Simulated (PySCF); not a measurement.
**SnH⁺: the SCF solver's settings**

Aim: find out which solver settings change the answer for SnH⁺.

The runs use PySCF 2.14.0; each script names its method and basis.

3 further runs of the same task are left out: 1 for a known fault of the program, 2 that didn't finish.

### Step 1. The system as given

SnH⁺: 2 atoms, charge 1, spin multiplicity 1.

Bond lengths: Sn1–H2 1.859 Å.

### Step 2. The run that the others are compared with

input.py

```python
from pyscf import gto, scf, mp

mol = gto.M(
    atom='Sn 0 0 0; H 0 0 1.859',
    basis='def2-tzvp',
    ecp={'Sn': 'def2-tzvp'},
    charge=1,
    spin=0,
    verbose=4,
)
mf = scf.RHF(mol)
mf.kernel()
mp.MP2(mf, frozen=4).kernel()
mf.dip_moment()
print('orbital energies (hartree):', mf.mo_energy[..., max(0, mol.nelec[1]-3):mol.nelec[0]+3].round(4))
```

Run with:

```
$ OMP_NUM_THREADS=1 python input.py
```

The log of this run is left out.

In short: E(SCF) = -213.652869 Eh, 8 cycles, E(MP2) − E(SCF) = -0.27418 Eh.

The bond length is a typed value, not an optimised one. The dipole of an ion depends on the origin.

### Step 3. Initial guess core

Edit 1 changes initial guess: minao → core.

Changes to input.py since step 2:

```diff
@@ -11,2 +11,3 @@
 mf = scf.RHF(mol)
+mf.init_guess = 'core'
 mf.kernel()
```

Run with:

```
$ OMP_NUM_THREADS=1 python input.py
```

The program printed:

```text
PySCF version 2.14.0

[INPUT] verbose = 4
[INPUT] num. atoms = 2
[INPUT] num. electrons = 22
[INPUT] charge = 1
[INPUT] spin (= nelec alpha-beta = 2S) = 0
[INPUT] symmetry False subgroup None
[INPUT] Mole.unit = angstrom
[INPUT] Symbol           X                Y                Z      unit          X                Y                Z       unit  Magmom
[INPUT]  1 Sn     0.000000000000   0.000000000000   0.000000000000 AA    0.000000000000   0.000000000000   0.000000000000 Bohr   0.0
[INPUT]  2 H      0.000000000000   0.000000000000   1.859000000000 AA    0.000000000000   0.000000000000   3.513000865566 Bohr   0.0

nuclear repulsion = 6.26245220023669
number of shells = 20
number of NR pGTOs = 99
number of NR cGTOs = 56
basis = def2-tzvp
ecp = {'Sn': 'def2-tzvp'}

******** <class 'pyscf.scf.hf.RHF'> ********
method = RHF
initial guess = core
damping factor = 0
level_shift factor = 0
DIIS = <class 'pyscf.scf.diis.CDIIS'>
diis_start_cycle = 1
diis_space = 8
diis_damp = 0
SCF conv_tol = 1e-09
SCF conv_tol_grad = None
SCF max_cycles = 50
direct_scf = True
direct_scf_tol = 1e-13
Set gradient conv threshold to 3.16228e-05
Initial guess from minao.
init E= -176.285183743156
  HOMO = -0.690687023055776  LUMO = -0.533980776566163  gap/eV = 4.26419
cycle= 1 E= -213.321496843043  delta_E=  -37  |g|= 1.85  |ddm|= 30.6
  HOMO = -0.527497921818394  LUMO = -0.180348428143428  gap/eV = 9.44642
cycle= 2 E= -213.603482530104  delta_E= -0.282  |g|= 0.69  |ddm|= 3.58
  HOMO = -0.589986550420831  LUMO = -0.235448324663736  gap/eV = 9.64748
cycle= 3 E= -213.651952434428  delta_E= -0.0485  |g|= 0.0822  |ddm|= 0.857
  HOMO = -0.588979930933023  LUMO = -0.233184119216189  gap/eV = 9.68170
cycle= 4 E= -213.652858208126  delta_E= -0.000906  |g|= 0.00405  |ddm|= 0.126
  HOMO = -0.590057274536974  LUMO = -0.233894863784903  gap/eV = 9.69167
cycle= 5 E= -213.652869013926  delta_E= -1.08e-05  |g|= 0.000766  |ddm|= 0.015
  HOMO = -0.590142194987261  LUMO = -0.233932264466559  gap/eV = 9.69297
cycle= 6 E= -213.652869247487  delta_E= -2.34e-07  |g|= 0.000154  |ddm|= 0.00205
  HOMO = -0.590141935223018  LUMO = -0.233919092169556  gap/eV = 9.69332
cycle= 7 E= -213.652869258394  delta_E= -1.09e-08  |g|= 3.96e-05  |ddm|= 0.000454
  HOMO = -0.590142639165907  LUMO = -0.233913132359617  gap/eV = 9.69350
cycle= 8 E= -213.652869258929  delta_E= -5.34e-10  |g|= 3.27e-06  |ddm|= 8.97e-05
  HOMO = -0.590142768881899  LUMO = -0.233913413121481  gap/eV = 9.69349
Extra cycle  E= -213.652869258932  delta_E= -3.78e-12  |g|= 1.27e-06  |ddm|= 7.62e-06
converged SCF energy = -213.652869258932

******** <class 'pyscf.mp.mp2.RMP2'> ********
nocc = 7, nmo = 52
frozen orbitals 4
E(RMP2) = -213.927049932408  E_corr = -0.27418067347527
E(SCS-RMP2) = -213.905169325824  E_corr = -0.252300066891635
E_corr(same-spin) = -0.0885193168600265
E_corr(oppo-spin) = -0.185661356615244

WARN: System has nonzero charge 1; the dipole moment is origin-dependent.
Location of origin: [0. 0. 0.]

Dipole moment(X, Y, Z, Debye):  0.00000, -0.00000, -0.00213
orbital energies (hartree): [-1.5978 -0.8182 -0.5901 -0.2339 -0.2339 -0.0865]
```

It took 0.71 s on 1 thread of Intel Xeon 6975P-C, shared host.

Outcome: E(SCF) = -213.652869 Eh (no change), 8 cycles, E(MP2) − E(SCF) = -0.27418 Eh.

### Step 4. Level shift 0.5 hartree

Edit 2 changes level shift: none → 0.5 hartree.

Changes to input.py since step 2:

```diff
@@ -11,2 +11,3 @@
 mf = scf.RHF(mol)
+mf.level_shift = 0.5
 mf.kernel()
```

Run with:

```
$ OMP_NUM_THREADS=1 python input.py
```

The program printed:

```text
PySCF version 2.14.0

[INPUT] verbose = 4
[INPUT] num. atoms = 2
[INPUT] num. electrons = 22
[INPUT] charge = 1
[INPUT] spin (= nelec alpha-beta = 2S) = 0
[INPUT] symmetry False subgroup None
[INPUT] Mole.unit = angstrom
[INPUT] Symbol           X                Y                Z      unit          X                Y                Z       unit  Magmom
[INPUT]  1 Sn     0.000000000000   0.000000000000   0.000000000000 AA    0.000000000000   0.000000000000   0.000000000000 Bohr   0.0
[INPUT]  2 H      0.000000000000   0.000000000000   1.859000000000 AA    0.000000000000   0.000000000000   3.513000865566 Bohr   0.0

nuclear repulsion = 6.26245220023669
number of shells = 20
number of NR pGTOs = 99
number of NR cGTOs = 56
basis = def2-tzvp
ecp = {'Sn': 'def2-tzvp'}

******** <class 'pyscf.scf.hf.RHF'> ********
method = RHF
initial guess = minao
damping factor = 0
level_shift factor = 0.5
DIIS = <class 'pyscf.scf.diis.CDIIS'>
diis_start_cycle = 1
diis_space = 8
diis_damp = 0
SCF conv_tol = 1e-09
SCF conv_tol_grad = None
SCF max_cycles = 50
direct_scf = True
direct_scf_tol = 1e-13
Set gradient conv threshold to 3.16228e-05
Initial guess from minao.
init E= -176.285183743156
  HOMO = -0.455020060905607  LUMO = -0.191636941137759  gap/eV = 7.16702
cycle= 1 E= -213.444248095853  delta_E= -37.2  |g|= 2.08  |ddm|= 30.6
  HOMO = -0.551057071532979  LUMO = 0.295883291866612  gap/eV = 23.04642
cycle= 2 E= -213.647004528446  delta_E= -0.203  |g|= 0.289  |ddm|= 2.56
  HOMO = -0.591217187548405  LUMO = 0.264026420464101  gap/eV = 23.27236
cycle= 3 E= -213.652107249751  delta_E= -0.0051  |g|= 0.0473  |ddm|= 0.375
  HOMO = -0.588355119540579  LUMO = 0.26718916490698  gap/eV = 23.28055
cycle= 4 E= -213.652668022244  delta_E= -0.000561  |g|= 0.015  |ddm|= 0.0748
  HOMO = -0.589985940711637  LUMO = 0.266005645400956  gap/eV = 23.29272
cycle= 5 E= -213.652818990163  delta_E= -0.000151  |g|= 0.00718  |ddm|= 0.0415
  HOMO = -0.590153975487178  LUMO = 0.266084293049918  gap/eV = 23.29943
cycle= 6 E= -213.652859199609  delta_E= -4.02e-05  |g|= 0.0031  |ddm|= 0.0234
  HOMO = -0.590155692028742  LUMO = 0.26607736492502  gap/eV = 23.29929
cycle= 7 E= -213.652867278672  delta_E= -8.08e-06  |g|= 0.00136  |ddm|= 0.0111
  HOMO = -0.590153871494211  LUMO = 0.266079917650467  gap/eV = 23.29931
cycle= 8 E= -213.652868870304  delta_E= -1.59e-06  |g|= 0.000598  |ddm|= 0.00508
  HOMO = -0.590149983535157  LUMO = 0.266082386294888  gap/eV = 23.29927
cycle= 9 E= -213.652869181644  delta_E= -3.11e-07  |g|= 0.000264  |ddm|= 0.00228
  HOMO = -0.590145463049591  LUMO = 0.266084856525695  gap/eV = 23.29921
cycle= 10 E= -213.652869243465  delta_E= -6.18e-08  |g|= 0.000117  |ddm|= 0.00103
  HOMO = -0.590143278878145  LUMO = 0.266086066958514  gap/eV = 23.29919
cycle= 11 E= -213.652869255911  delta_E= -1.24e-08  |g|= 5.18e-05  |ddm|= 0.000468
  HOMO = -0.590143029316795  LUMO = 0.266086400789939  gap/eV = 23.29919
cycle= 12 E= -213.652869258341  delta_E= -2.43e-09  |g|= 2.3e-05  |ddm|= 0.000207
  HOMO = -0.590142804596904  LUMO = 0.266086639267356  gap/eV = 23.29919
cycle= 13 E= -213.652869258818  delta_E= -4.77e-10  |g|= 1.02e-05  |ddm|= 9.04e-05
  HOMO = -0.590142882299258  LUMO = -0.233913485680013  gap/eV = 9.69350
Extra cycle  E= -213.652869258921  delta_E= -1.03e-10  |g|= 3.52e-06  |ddm|= 4.62e-05
converged SCF energy = -213.652869258921

******** <class 'pyscf.mp.mp2.RMP2'> ********
nocc = 7, nmo = 52
frozen orbitals 4
E(RMP2) = -213.927050071879  E_corr = -0.274180812958168
E(SCS-RMP2) = -213.905169448655  E_corr = -0.252300189734259
E_corr(same-spin) = -0.0885193682487032
E_corr(oppo-spin) = -0.185661444709465

WARN: System has nonzero charge 1; the dipole moment is origin-dependent.
Location of origin: [0. 0. 0.]

Dipole moment(X, Y, Z, Debye):  0.00000, -0.00000, -0.00214
orbital energies (hartree): [-1.5978 -0.8182 -0.5901 -0.2339 -0.2339 -0.0865]
```

Run time: 0.73 s. Hardware: 1 thread of Intel Xeon 6975P-C, shared host.

Outcome: E(SCF) = -213.652869 Eh (no change), 13 cycles, E(MP2) − E(SCF) = -0.27418 Eh.

### Step 5. DIIS space off

Edit 3 changes DIIS space: default → off.

Changes to input.py since step 2:

```diff
@@ -11,2 +11,3 @@
 mf = scf.RHF(mol)
+mf.diis = False
 mf.kernel()
```

Run with:

```
$ OMP_NUM_THREADS=1 python input.py
```

The program printed:

```text
PySCF version 2.14.0

[INPUT] verbose = 4
[INPUT] num. atoms = 2
[INPUT] num. electrons = 22
[INPUT] charge = 1
[INPUT] spin (= nelec alpha-beta = 2S) = 0
[INPUT] symmetry False subgroup None
[INPUT] Mole.unit = angstrom
[INPUT] Symbol           X                Y                Z      unit          X                Y                Z       unit  Magmom
[INPUT]  1 Sn     0.000000000000   0.000000000000   0.000000000000 AA    0.000000000000   0.000000000000   0.000000000000 Bohr   0.0
[INPUT]  2 H      0.000000000000   0.000000000000   1.859000000000 AA    0.000000000000   0.000000000000   3.513000865566 Bohr   0.0

nuclear repulsion = 6.26245220023669
number of shells = 20
number of NR pGTOs = 99
number of NR cGTOs = 56
basis = def2-tzvp
ecp = {'Sn': 'def2-tzvp'}

******** <class 'pyscf.scf.hf.RHF'> ********
method = RHF
initial guess = minao
damping factor = 0
level_shift factor = 0
DIIS disabled
SCF conv_tol = 1e-09
SCF conv_tol_grad = None
SCF max_cycles = 50
direct_scf = True
direct_scf_tol = 1e-13
Set gradient conv threshold to 3.16228e-05
Initial guess from minao.
init E= -176.285183743156
  HOMO = -0.690687023055776  LUMO = -0.533980776566163  gap/eV = 4.26419
cycle= 1 E= -213.321496843043  delta_E=  -37  |g|= 1.85  |ddm|= 30.6
  HOMO = -0.527497921818394  LUMO = -0.180348428143428  gap/eV = 9.44642
cycle= 2 E= -213.603482530104  delta_E= -0.282  |g|= 0.69  |ddm|= 3.58
  HOMO = -0.604961931343473  LUMO = -0.252999763311328  gap/eV = 9.57738
cycle= 3 E= -213.644903897985  delta_E= -0.0414  |g|= 0.267  |ddm|= 1.09
  HOMO = -0.582125510200806  LUMO = -0.22562463777069  gap/eV = 9.70088
cycle= 4 E= -213.651569542993  delta_E= -0.00667  |g|= 0.109  |ddm|= 0.487
  HOMO = -0.592828253730221  LUMO = -0.237022789498526  gap/eV = 9.68196
cycle= 5 E= -213.652658867908  delta_E= -0.00109  |g|= 0.0438  |ddm|= 0.181
  HOMO = -0.58889975191184  LUMO = -0.232593450875678  gap/eV = 9.69559
cycle= 6 E= -213.652835103756  delta_E= -0.000176  |g|= 0.0176  |ddm|= 0.0774
  HOMO = -0.59059448660989  LUMO = -0.234427360180786  gap/eV = 9.69180
cycle= 7 E= -213.652863718598  delta_E= -2.86e-05  |g|= 0.00712  |ddm|= 0.03
  HOMO = -0.589945677939567  LUMO = -0.233702180876661  gap/eV = 9.69388
cycle= 8 E= -213.652868359626  delta_E= -4.64e-06  |g|= 0.00287  |ddm|= 0.0124
  HOMO = -0.590217355743021  LUMO = -0.233997562522097  gap/eV = 9.69323
cycle= 9 E= -213.652869112962  delta_E= -7.53e-07  |g|= 0.00116  |ddm|= 0.0049
  HOMO = -0.590111177857681  LUMO = -0.233879230603005  gap/eV = 9.69357
cycle= 10 E= -213.652869235236  delta_E= -1.22e-07  |g|= 0.000465  |ddm|= 0.002
  HOMO = -0.590154970474654  LUMO = -0.233926998569106  gap/eV = 9.69346
cycle= 11 E= -213.652869255086  delta_E= -1.99e-08  |g|= 0.000188  |ddm|= 0.000798
  HOMO = -0.590137665939511  LUMO = -0.233907748903169  gap/eV = 9.69351
cycle= 12 E= -213.652869258309  delta_E= -3.22e-09  |g|= 7.55e-05  |ddm|= 0.000325
  HOMO = -0.59014474579599  LUMO = -0.233915491879211  gap/eV = 9.69349
cycle= 13 E= -213.652869258831  delta_E= -5.22e-10  |g|= 3.04e-05  |ddm|= 0.00013
  HOMO = -0.590141930999458  LUMO = -0.233912365007212  gap/eV = 9.69350
Extra cycle  E= -213.652869258917  delta_E= -8.54e-11  |g|= 1.23e-05  |ddm|= 5.26e-05
converged SCF energy = -213.652869258917

******** <class 'pyscf.mp.mp2.RMP2'> ********
nocc = 7, nmo = 52
frozen orbitals 4
E(RMP2) = -213.92705028246  E_corr = -0.274181023543662
E(SCS-RMP2) = -213.905169633371  E_corr = -0.252300374454861
E_corr(same-spin) = -0.088519446689462
E_corr(oppo-spin) = -0.1856615768542

WARN: System has nonzero charge 1; the dipole moment is origin-dependent.
Location of origin: [0. 0. 0.]

Dipole moment(X, Y, Z, Debye): -0.00000, -0.00000, -0.00212
orbital energies (hartree): [-1.5978 -0.8182 -0.5901 -0.2339 -0.2339 -0.0865]
```

Wall time 0.7 s (1 thread of Intel Xeon 6975P-C, shared host).

Outcome: E(SCF) = -213.652869 Eh (no change), 13 cycles, E(MP2) − E(SCF) = -0.27418 Eh.

### Step 6. Damping 0.95

Edit 4 changes damping: none → 0.95.

Changes to input.py since step 2:

```diff
@@ -11,2 +11,4 @@
 mf = scf.RHF(mol)
+mf.damp = 0.95
+mf.diis_start_cycle = 8
 mf.kernel()
```

Run with:

```
$ OMP_NUM_THREADS=1 python input.py
```

The program printed:

```text
PySCF version 2.14.0

[INPUT] verbose = 4
[INPUT] num. atoms = 2
[INPUT] num. electrons = 22
[INPUT] charge = 1
[INPUT] spin (= nelec alpha-beta = 2S) = 0
[INPUT] symmetry False subgroup None
[INPUT] Mole.unit = angstrom
[INPUT] Symbol           X                Y                Z      unit          X                Y                Z       unit  Magmom
[INPUT]  1 Sn     0.000000000000   0.000000000000   0.000000000000 AA    0.000000000000   0.000000000000   0.000000000000 Bohr   0.0
[INPUT]  2 H      0.000000000000   0.000000000000   1.859000000000 AA    0.000000000000   0.000000000000   3.513000865566 Bohr   0.0

nuclear repulsion = 6.26245220023669
number of shells = 20
number of NR pGTOs = 99
number of NR cGTOs = 56
basis = def2-tzvp
ecp = {'Sn': 'def2-tzvp'}

******** <class 'pyscf.scf.hf.RHF'> ********
method = RHF
initial guess = minao
damping factor = 0.95
level_shift factor = 0
DIIS = <class 'pyscf.scf.diis.CDIIS'>
diis_start_cycle = 8
diis_space = 8
diis_damp = 0
SCF conv_tol = 1e-09
SCF conv_tol_grad = None
SCF max_cycles = 50
direct_scf = True
direct_scf_tol = 1e-13
Set gradient conv threshold to 3.16228e-05
Initial guess from minao.
init E= -176.285183743156
  HOMO = -0.690687023055776  LUMO = -0.533980776566163  gap/eV = 4.26419
cycle= 1 E= -213.321496843043  delta_E=  -37  |g|= 1.85  |ddm|= 30.6
  HOMO = -0.682647767957894  LUMO = -0.512919309685558  gap/eV = 4.61855
cycle= 2 E= -213.35946940649  delta_E= -0.038  |g|= 1.76  |ddm|= 0.203
  HOMO = -0.675224130868696  LUMO = -0.493436560143833  gap/eV = 4.94669
cycle= 3 E= -213.39321215018  delta_E= -0.0337  |g|= 1.66  |ddm|= 0.188
  HOMO = -0.668362638847285  LUMO = -0.475406566888417  gap/eV = 5.25060
cycle= 4 E= -213.423187796114  delta_E= -0.03  |g|= 1.58  |ddm|= 0.174
  HOMO = -0.66201629030724  LUMO = -0.458713757856377  gap/eV = 5.53214
cycle= 5 E= -213.449805800297  delta_E= -0.0266  |g|= 1.49  |ddm|= 0.161
  HOMO = -0.656143439872134  LUMO = -0.443252121884235  gap/eV = 5.79307
cycle= 6 E= -213.473429932216  delta_E= -0.0236  |g|= 1.42  |ddm|= 0.149
  HOMO = -0.650706914149512  LUMO = -0.428924433695735  gap/eV = 6.03501
cycle= 7 E= -213.494384390414  delta_E= -0.021  |g|= 1.34  |ddm|= 0.138
  HOMO = -0.548034174067674  LUMO = -0.195835444786807  gap/eV = 9.58382
cycle= 8 E= -213.630593692735  delta_E= -0.136  |g|= 0.467  |ddm|= 2.38
  HOMO = -0.600047006071997  LUMO = -0.246546826399758  gap/eV = 9.61923
cycle= 9 E= -213.649287057824  delta_E= -0.0187  |g|= 0.179  |ddm|= 0.752
  HOMO = -0.589099485245407  LUMO = -0.233284815983191  gap/eV = 9.68221
cycle= 10 E= -213.652862009696  delta_E= -0.00357  |g|= 0.00354  |ddm|= 0.234
  HOMO = -0.590036738681133  LUMO = -0.233895541395951  gap/eV = 9.69110
cycle= 11 E= -213.652868956929  delta_E= -6.95e-06  |g|= 0.000733  |ddm|= 0.0112
  HOMO = -0.59014762240128  LUMO = -0.233931284820284  gap/eV = 9.69314
cycle= 12 E= -213.652869253609  delta_E= -2.97e-07  |g|= 0.00013  |ddm|= 0.00281
  HOMO = -0.590143340723644  LUMO = -0.23391880896917  gap/eV = 9.69336
cycle= 13 E= -213.65286925849  delta_E= -4.88e-09  |g|= 3.42e-05  |ddm|= 0.000259
  HOMO = -0.590142577150383  LUMO = -0.233913315360065  gap/eV = 9.69349
cycle= 14 E= -213.652869258926  delta_E= -4.36e-10  |g|= 3.89e-06  |ddm|= 8.19e-05
  HOMO = -0.590142784464359  LUMO = -0.233913457864902  gap/eV = 9.69349
Extra cycle  E= -213.652869258932  delta_E= -6.11e-12  |g|= 1.39e-06  |ddm|= 9.01e-06
converged SCF energy = -213.652869258932

******** <class 'pyscf.mp.mp2.RMP2'> ********
nocc = 7, nmo = 52
frozen orbitals 4
E(RMP2) = -213.92704993185  E_corr = -0.274180672918141
E(SCS-RMP2) = -213.905169325427  E_corr = -0.252300066494981
E_corr(same-spin) = -0.0885193165462934
E_corr(oppo-spin) = -0.185661356371847

WARN: System has nonzero charge 1; the dipole moment is origin-dependent.
Location of origin: [0. 0. 0.]

Dipole moment(X, Y, Z, Debye):  0.00000,  0.00000, -0.00213
orbital energies (hartree): [-1.5978 -0.8182 -0.5901 -0.2339 -0.2339 -0.0865]
```

Run time: 0.73 s. Hardware: 1 thread of Intel Xeon 6975P-C, shared host.

This run: E(SCF) = -213.652869 Eh (no change), 14 cycles, E(MP2) − E(SCF) = -0.27418 Eh.

The script also starts DIIS later, which adds to the count of cycles.

### Step 7. Comparison

| run | E(SCF) (hartree) | from base (eV) | cycles | gap (eV) | after the SCF |
| --- | --- | --- | --- | --- | --- |
| base | -213.652869 | 0 | 8 | 9.69 | MP2 correlation -7.461 eV, core frozen |
| initial guess core | -213.652869 | 0.0000 | 8 | 9.69 | MP2 correlation -7.461 eV, core frozen |
| level shift 0.5 hartree | -213.652869 | 0.0000 | 13 | 9.69 | MP2 correlation -7.461 eV, core frozen |
| DIIS space off | -213.652869 | 0.0000 | 13 | 9.69 | MP2 correlation -7.461 eV, core frozen |
| damping 0.95 | -213.652869 | 0.0000 | 14 | 9.69 | MP2 correlation -7.461 eV, core frozen |

Wall time on 1 thread of Intel Xeon 6975P-C, shared host, start-up included: base 0.73 s; initial guess core 0.71 s; level shift 0.5 hartree 0.73 s; DIIS space off 0.7 s; damping 0.95 0.73 s.

Distance from each run's final energy (log10 hartree) by cycle:

| run | cycle 1 | cycle 2 | cycle 3 | cycle 5 | cycle 8 | cycle 12 |
| --- | --- | --- | --- | --- | --- | --- |
| base | -0.5 | -1.3 | -3.0 | -6.6 | < -11 | done |
| initial guess core | -0.5 | -1.3 | -3.0 | -6.6 | < -11 | done |
| level shift 0.5 hartree | -0.7 | -2.2 | -3.1 | -4.3 | -6.4 | -9.2 |
| DIIS space off | -0.5 | -1.3 | -2.1 | -3.7 | -6.0 | -9.2 |
| damping 0.95 | -0.5 | -0.5 | -0.6 | -0.7 | -1.7 | -8.3 |

**Reading.** No change of the SCF energy comes from initial guess core or level shift 0.5 hartree or DIIS space off or damping 0.95. PySCF falls back to minao for a guess that it doesn't know or can't read, so that run repeats the base. The base needs 8 cycles and the run with damping 0.95 needs 14.
